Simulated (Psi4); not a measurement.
**BBr2Cl (dibromo(chloro)borane) at B3LYP/6-31G(d) (spherical functions)**

Aim: the vertical singlet–triplet gap of BBr2Cl (dibromo(chloro)borane) at B3LYP/6-31G* (spherical functions), from 2 runs. 

The results are computed with Psi4 1.11.

6 further runs of the same task are left out: 6 that didn't finish.

## (1) Starting point

BBr2Cl: 4 atoms, total charge 0, spin state singlet. As SMILES, `ClB(Br)Br`. The coordinates come from a PBE0-D4/def2-TZVP relaxation.

Bond lengths: Cl1–B2 1.732 Å, B2–Br3 1.899 Å, B2–Br4 1.899 Å. Angles: Cl1–B2–Br3 120.0°, Cl1–B2–Br4 120.0°, Br3–B2–Br4 119.9°.

## (2) Energy and forces at B3LYP/6-31G(d) (spherical functions)

calc.inp reads:

```
memory 2200 MB

molecule {
  Cl
  B 1 r2
  Br 2 r3 1 a3
  Br 2 r4 1 a4 3 d4

  r2 = 1.732304
  r3 = 1.89885
  a3 = 120.03339
  r4 = 1.898853
  a4 = 120.0335
  d4 = -179.99939
  units angstrom
  symmetry c1
  no_reorient
  no_com
}

set puream true
set e_convergence 1e-09
set d_convergence 1e-08
set scf_type pk
set dft_radial_points 99
set dft_spherical_points 590

result, w = gradient("b3lyp/6-31G*", return_wfn=True)
oeprop(w, "MULLIKEN_CHARGES", "QUADRUPOLE", "LOWDIN_CHARGES", title="B3LYP")
print_variables()
```

The run is started by

```console
psi4 -i calc.inp -o calc.out -n 1
```

calc.out:

```text
Psi4 1.11 release

gradient() will perform analytic gradient computation.

   => Loading Basis Set <=

    Name: 6-31G*
    Role: ORBITAL
    Keyword: BASIS

         ---------------------------------------------------------
                                   SCF
                              RKS Reference
                        1 Threads,   2098 MiB Core
         ---------------------------------------------------------

  ==> Geometry <==

    Molecular point group: c1
    Full point group: C1

    Geometry (in Angstrom), charge = 0, multiplicity = 1:

       Center              X                  Y                   Z               Mass
    ------------   -----------------  -----------------  -----------------  -----------------
         CL           0.000006776799    -0.000000299116    -2.171079737196    34.968852682000
         B            0.000006776799    -0.000000299116    -0.438775737196    11.009305360000
         BR           0.000006776799    -1.643899065807     0.511607431516    78.918337600000
         BR          -0.000010724991     1.643899240073     0.511612089092    78.918337600000

  Running in c1 symmetry.

  Rotational constants: A =      0.08094  B =      0.03952  C =      0.02656 [cm^-1]
  Rotational constants: A =   2426.65964  B =   1184.83788  C =    796.12356 [MHz]
  Nuclear repulsion =  520.816684928253721

  Charge       = 0
  Multiplicity = 1
  Electrons    = 92
  Nalpha       = 46
  Nbeta        = 46

  ==> Algorithm <==

  SCF Algorithm Type is PK.
  DIIS enabled.
  MOM disabled.
  Fractional occupation disabled.
  Guess Type is SAD.
  Energy threshold   = 1.00e-09
  Density threshold  = 1.00e-08
  Integral threshold = 1.00e-12

  ==> Primary Basis <==

  Basis Set: 6-31G*
    Blend: 6-31G*
    Number of shells: 38
    Number of basis functions: 96
    Number of Cartesian functions: 104
    Spherical Harmonics?: true
    Max angular momentum: 2

  ==> DFT Potential <==

   => LibXC <=

    Version 7.1.2

   => Composite Functional: B3LYP <=

    B3LYP Hyb-GGA Exchange-Correlation Functional

    Deriv               =              1
    GGA                 =           TRUE
    Meta                =          FALSE

    Exchange Hybrid     =           TRUE
    MP2 Hybrid          =          FALSE

   => Exchange Functionals <=

    0.0800   Slater exchange
    0.7200         Becke 88

   => Exact (HF) Exchange <=

    0.2000               HF

   => Correlation Functionals <=

    0.1900   Vosko, Wilk & Nusair (VWN5_RPA)
    0.8100   Lee, Yang & Parr

   => LibXC Density Thresholds  <==

    XC_HYB_GGA_XC_B3LYP:  1.00E-15

   => Molecular Quadrature <=

    Radial Scheme          =       TREUTLER
    Pruning Scheme         =           NONE
    Nuclear Scheme         =       TREUTLER

    Blocking Scheme        =         OCTREE
    BS radius alpha        =              1
    Pruning alpha          =              1
    Radial Points          =             99
    Spherical Points       =            590
    Total Points           =         211392
    Total Blocks           =           1642
    Max Points             =            256
    Max Functions          =             81
    Weights Tolerance      =       1.00E-15

  ==> Integral Setup <==

  Using in-core PK algorithm.
   Calculation information:
      Number of atoms:                   4
      Number of AO shells:              38
      Number of primitives:            128
      Number of atomic orbitals:       104
      Number of basis functions:        96

      Integral cutoff                 1.00e-12
      Number of threads:                 1

  Performing in-core PK
  Using 21682992 doubles for integral storage.
  We computed 203993 shell quartets total.
  Whereas there are 274911 unique shell quartets.

  ==> DiskJK: Disk-Based J/K Matrices <==

    J tasked:                  Yes
    K tasked:                  Yes
    wK tasked:                  No
    Memory [MiB]:             1185
    Schwarz Cutoff:          1E-12

  Cached 100.0% of DFT collocation blocks in 0.379 [GiB].

  Minimum eigenvalue in the overlap matrix is 1.0500115523E-02.
  Reciprocal condition number of the overlap matrix is 2.5258335732E-03.
    Using symmetric orthogonalization.

  ==> Pre-Iterations <==

  SCF Guess: Superposition of Atomic Densities via on-the-fly atomic UHF (no occupation information).

   -------------------------
    Irrep   Nso     Nmo
   -------------------------
     A         96      96
   -------------------------
    Total      96      96
   -------------------------

  ==> Iterations <==

                        Total Energy        Delta E     RMS |[F,P]|

   @RKS iter SAD: -5630.05322103239996   -5.63005e+03   0.00000e+00
   @RKS iter   1: -5632.33031989115807   -2.27710e+00   2.12753e-02 DIIS/ADIIS
   @RKS iter   2: -5632.36530342928654   -3.49835e-02   1.94392e-02 DIIS/ADIIS
   @RKS iter   3: -5632.87712003625620   -5.11817e-01   1.91739e-03 DIIS/ADIIS
   @RKS iter   4: -5632.89737794830944   -2.02579e-02   6.17839e-04 DIIS/ADIIS
   @RKS iter   5: -5632.89931467838596   -1.93673e-03   1.78661e-04 DIIS/ADIIS
   @RKS iter   6: -5632.89949575452101   -1.81076e-04   2.65998e-05 DIIS
   @RKS iter   7: -5632.89949966911263   -3.91459e-06   2.31943e-06 DIIS
   @RKS iter   8: -5632.89949969744703   -2.83344e-08   5.48435e-07 DIIS
   @RKS iter   9: -5632.89949969911504   -1.66801e-09   1.14233e-07 DIIS
   @RKS iter  10: -5632.89949969918598   -7.09406e-11   1.21587e-08 DIIS
   @RKS iter  11: -5632.89949969918871   -2.72848e-12   2.18852e-09 DIIS
  Energy and wave function converged.

  ==> Post-Iterations <==

   Electrons on quadrature grid:
      Ntotal   =   91.9999982000 ; deviation = -1.800e-06

    Orbital Energies [Eh]
    ---------------------

    Doubly Occupied:

       1A   -482.839132     2A   -482.839122     3A   -101.554231
       4A    -62.535331     5A    -62.535312     6A    -56.353705
       7A    -56.353705     8A    -56.351752     9A    -56.351750
      10A    -56.350976    11A    -56.350975    12A     -9.488530
      13A     -8.732575    14A     -8.732567    15A     -7.249171
      16A     -7.243866    17A     -7.241771    18A     -6.898110
      19A     -6.559819    20A     -6.559818    21A     -6.552337
      22A     -6.552333    23A     -6.549819    24A     -6.549817
      25A     -2.654719    26A     -2.654718    27A     -2.652790
      28A     -2.652761    29A     -2.650856    30A     -2.650816
      31A     -2.644858    32A     -2.644857    33A     -2.644729
      34A     -2.644727    35A     -0.881109    36A     -0.818890
      37A     -0.799137    38A     -0.522487    39A     -0.443513
      40A     -0.434930    41A     -0.396954    42A     -0.342167
      43A     -0.335286    44A     -0.328050    45A     -0.318615
      46A     -0.298433

    Virtual:

      47A     -0.075483    48A      0.008697    49A      0.062132
      50A      0.085807    51A      0.183575    52A      0.252384
      53A      0.279052    54A      0.289237    55A      0.304033
      56A      0.309165    57A      0.331196    58A      0.333005
      59A      0.341378    60A      0.399653    61A      0.417644
      62A      0.451237    63A      0.464817    64A      0.502212
      65A      0.513647    66A      0.534734    67A      0.570896
      68A      0.585087    69A      0.596345    70A      0.608831
      71A      0.627178    72A      0.712621    73A      0.725599
      74A      0.833849    75A      0.840208    76A      0.869978
      77A      0.874645    78A      0.879026    79A      0.926059
      80A      1.079280    81A      1.105681    82A      1.367157
      83A      1.418857    84A      1.633535    85A      1.702212
      86A      1.788706    87A      4.685688    88A      4.686802
      89A      4.690073    90A      4.690479    91A      4.731468
      92A      4.758424    93A      4.774033    94A      4.854166
      95A      4.937451    96A      4.945490

    Final Occupation by Irrep:
              A
    DOCC [    46 ]
    NA   [    46 ]
    NB   [    46 ]

  @RKS Final Energy: -5632.89949969918871

   => Energetics <=

    Nuclear Repulsion Energy =            520.8166849282537214
    One-Electron Energy =               -8870.3873812085676036
    Two-Electron Energy =                2889.6108200005214712
    DFT Exchange-Correlation Energy =    -172.9396234193957582
    Empirical Dispersion Energy =           0.0000000000000000
    VV10 Nonlocal Energy =                  0.0000000000000000
    Total Energy =                      -5632.8994996991877997

Computation Completed

Properties will be evaluated at   0.000000,   0.000000,   0.000000 [a0]

Properties computed using the SCF density matrix

 Multipole Moments:

 ------------------------------------------------------------------------------------
     Multipole            Electronic (a.u.)      Nuclear  (a.u.)        Total (a.u.)
 ------------------------------------------------------------------------------------

 L = 1.  Multiply by 2.5417464519 to convert [e a0] to [Debye]
 Dipole X            :         -0.0000187            0.0000206            0.0000019
 Dipole Y            :         -0.0000034           -0.0000009           -0.0000043
 Dipole Z            :          6.2273281           -6.2163505            0.0109776
 Magnitude           :                                                    0.0109776

 ------------------------------------------------------------------------------------

	total time  =         17 seconds =       0.28 minutes

         ------------------------------------------------------------
                                   SCF GRAD
         ------------------------------------------------------------

  ==> Geometry <==

    Molecular point group: c1
    Full point group: C1

    Geometry (in Angstrom), charge = 0, multiplicity = 1:

       Center              X                  Y                   Z               Mass
    ------------   -----------------  -----------------  -----------------  -----------------
         CL           0.000006776799    -0.000000299116    -2.171079737196    34.968852682000
         B            0.000006776799    -0.000000299116    -0.438775737196    11.009305360000
         BR           0.000006776799    -1.643899065807     0.511607431516    78.918337600000
         BR          -0.000010724991     1.643899240073     0.511612089092    78.918337600000

  Nuclear repulsion =  520.816684928253721

  ==> Basis Set <==

  Basis Set: 6-31G*
    Blend: 6-31G*
    Number of shells: 38
    Number of basis functions: 96
    Number of Cartesian functions: 104
    Spherical Harmonics?: true
    Max angular momentum: 2

  ==> DirectJKGrad: Integral-Direct SCF Gradients <==

    Gradient:                    1
    J tasked:                  Yes
    K tasked:                  Yes
    wK tasked:                  No
    Integrals threads:           1
    Schwarz Cutoff:          1E-12

  ==> DFT Potential <==

   => LibXC <=

    Version 7.1.2

   => Composite Functional: B3LYP <=

    B3LYP Hyb-GGA Exchange-Correlation Functional

    Deriv               =              1
    GGA                 =           TRUE
    Meta                =          FALSE

    Exchange Hybrid     =           TRUE
    MP2 Hybrid          =          FALSE

   => Exchange Functionals <=

    0.0800   Slater exchange
    0.7200         Becke 88

   => Exact (HF) Exchange <=

    0.2000               HF

   => Correlation Functionals <=

    0.1900   Vosko, Wilk & Nusair (VWN5_RPA)
    0.8100   Lee, Yang & Parr

   => LibXC Density Thresholds  <==

    XC_HYB_GGA_XC_B3LYP:  1.00E-15

   => Molecular Quadrature <=

    Radial Scheme          =       TREUTLER
    Pruning Scheme         =           NONE
    Nuclear Scheme         =       TREUTLER

    Blocking Scheme        =         OCTREE
    BS radius alpha        =              1
    Pruning alpha          =              1
    Radial Points          =             99
    Spherical Points       =            590
    Total Points           =         211392
    Total Blocks           =           1642
    Max Points             =            256
    Max Functions          =             81
    Weights Tolerance      =       1.00E-15

  -Total Gradient:
     Atom            X                  Y                   Z
    ------   -----------------  -----------------  -----------------
       1       -0.000000256719    -0.000000185320     0.008902730389
       2        0.000000641255    -0.000000732539     0.000052011638
       3       -0.000000232658     0.007664748272    -0.004478821885
       4       -0.000000151063    -0.007663830285    -0.004478115555

	total time  =         28 seconds =       0.47 minutes

Properties will be evaluated at   0.000000,   0.000000,   0.000000 [a0]

Properties computed using the B3LYP density matrix

 Multipole Moments:

 ------------------------------------------------------------------------------------
     Multipole            Electronic (a.u.)      Nuclear  (a.u.)        Total (a.u.)
 ------------------------------------------------------------------------------------

 L = 1.  Multiply by 2.5417464519 to convert [e a0] to [Debye]
 Dipole X            :         -0.0000187            0.0000206            0.0000019
 Dipole Y            :         -0.0000034           -0.0000009           -0.0000043
 Dipole Z            :          6.2273281           -6.2163505            0.0109776
 Magnitude           :                                                    0.0109776

 L = 2.  Multiply by 1.3450342976 to convert [e a0^2] to [Debye ang]
 Quadrupole XX       :        -39.8629776            0.0000000          -39.8629776
 Quadrupole XY       :          0.0035967           -0.0035960            0.0000007
 Quadrupole XZ       :          0.0011959           -0.0011988           -0.0000029
 Quadrupole YY       :       -715.5265997          675.5322978          -39.9943019
 Quadrupole YZ       :         -0.0010107            0.0010099           -0.0000008
 Quadrupole ZZ       :       -395.5617136          355.0199878          -40.5417258
 Traceless XX        :        343.7874527         -343.5174285            0.2700242
 Traceless YY        :       -331.8761694          332.0148692            0.1386998
 Traceless ZZ        :        -11.9112833           11.5025592           -0.4087240

 ------------------------------------------------------------------------------------
  Mulliken Charges: (a.u.)
   Center  Symbol    Alpha    Beta     Spin     Total
       1    CL     8.51612  8.51612  0.00000 -0.03225
       2     B     2.43600  2.43600  0.00000  0.12799
       3    BR    17.52394 17.52394  0.00000 -0.04787
       4    BR    17.52394 17.52394  0.00000 -0.04787

   Total alpha = 46.00000, Total beta = 46.00000, Total charge = -0.00000

  Lowdin Charges: (a.u.)
   Center  Symbol    Alpha    Beta     Spin     Total
       1    CL     8.43591  8.43591  0.00000  0.12819
       2     B     2.65821  2.65821  0.00000 -0.31641
       3    BR    17.45294 17.45294  0.00000  0.09411
       4    BR    17.45294 17.45294  0.00000  0.09411

  Total alpha = 46.00000, Total beta = 46.00000, Total charge = -0.00000

  Variable Map:
  ----------------------------------------------------------------------------
  "CURRENT ENERGY"              =>   -5632.899499699189
  "CURRENT REFERENCE ENERGY"    =>   -5632.899499699189
  "DD SOLVATION ENERGY"         =>       0.000000000000
  "DFT FUNCTIONAL TOTAL ENERGY" =>   -5632.899499699188
  "DFT TOTAL ENERGY"            =>   -5632.899499699188
  "DFT VV10 ENERGY"             =>       0.000000000000
  "DFT XC ENERGY"               =>    -172.939623419396
  "GRID ELECTRONS ALPHA"        =>      45.999999100018
  "GRID ELECTRONS BETA"         =>      45.999999100018
  "GRID ELECTRONS TOTAL"        =>      91.999998200036
  "NUCLEAR REPULSION ENERGY"    =>     520.816684928254
  "ONE-ELECTRON ENERGY"         =>   -8870.387381208568
  "PCM POLARIZATION ENERGY"     =>       0.000000000000
  "PE ENERGY"                   =>       0.000000000000
  "SCF ITERATION ENERGY"        =>   -5632.899499699189
  "SCF ITERATIONS"              =>      11.000000000000
  "SCF TOTAL ENERGY"            =>   -5632.899499699189
  "TWO-ELECTRON ENERGY"         =>    2889.610820000521
  "XC GRID RADIAL POINTS"       =>      99.000000000000
  "XC GRID SPHERICAL POINTS"    =>     590.000000000000
  "XC GRID TOTAL POINTS"        =>  211392.000000000000

  Array Variable Map:
  ----------------------------------------------------------------------------
  "B3LYP DIPOLE"                =>       0.000001865400 ... 0.010977648766 1 by 3
  "B3LYP QUADRUPOLE"            =>     -39.862977560217 ... -40.541725799488 1 by 6
  "CURRENT DIPOLE"              =>       0.000001865400 ... 0.010977648766 1 by 3
  "CURRENT GRADIENT"            =>      -0.000000256719 ... -0.004478115555 4 by 3
  "DFT TOTAL GRADIENT"          =>      -0.000000256719 ... -0.004478115555 4 by 3
  "SCF DIPOLE"                  =>       0.000001865400 ... 0.010977648766 1 by 3
  "SCF TOTAL ENERGIES"          =>   -5630.053221032400 ... -5632.899499699189 1 by 12
  "SCF TOTAL GRADIENT"          =>      -0.000000256719 ... -0.004478115555 4 by 3

    Psi4 run time: 0:00:44.69
```

Run time: 48 s. Hardware: 1 thread of Intel Xeon at 2.50GHz (Skylake/Cascade Lake), shared host; peak memory 0.78 GiB.

(Part 1 of 2 ends here.)
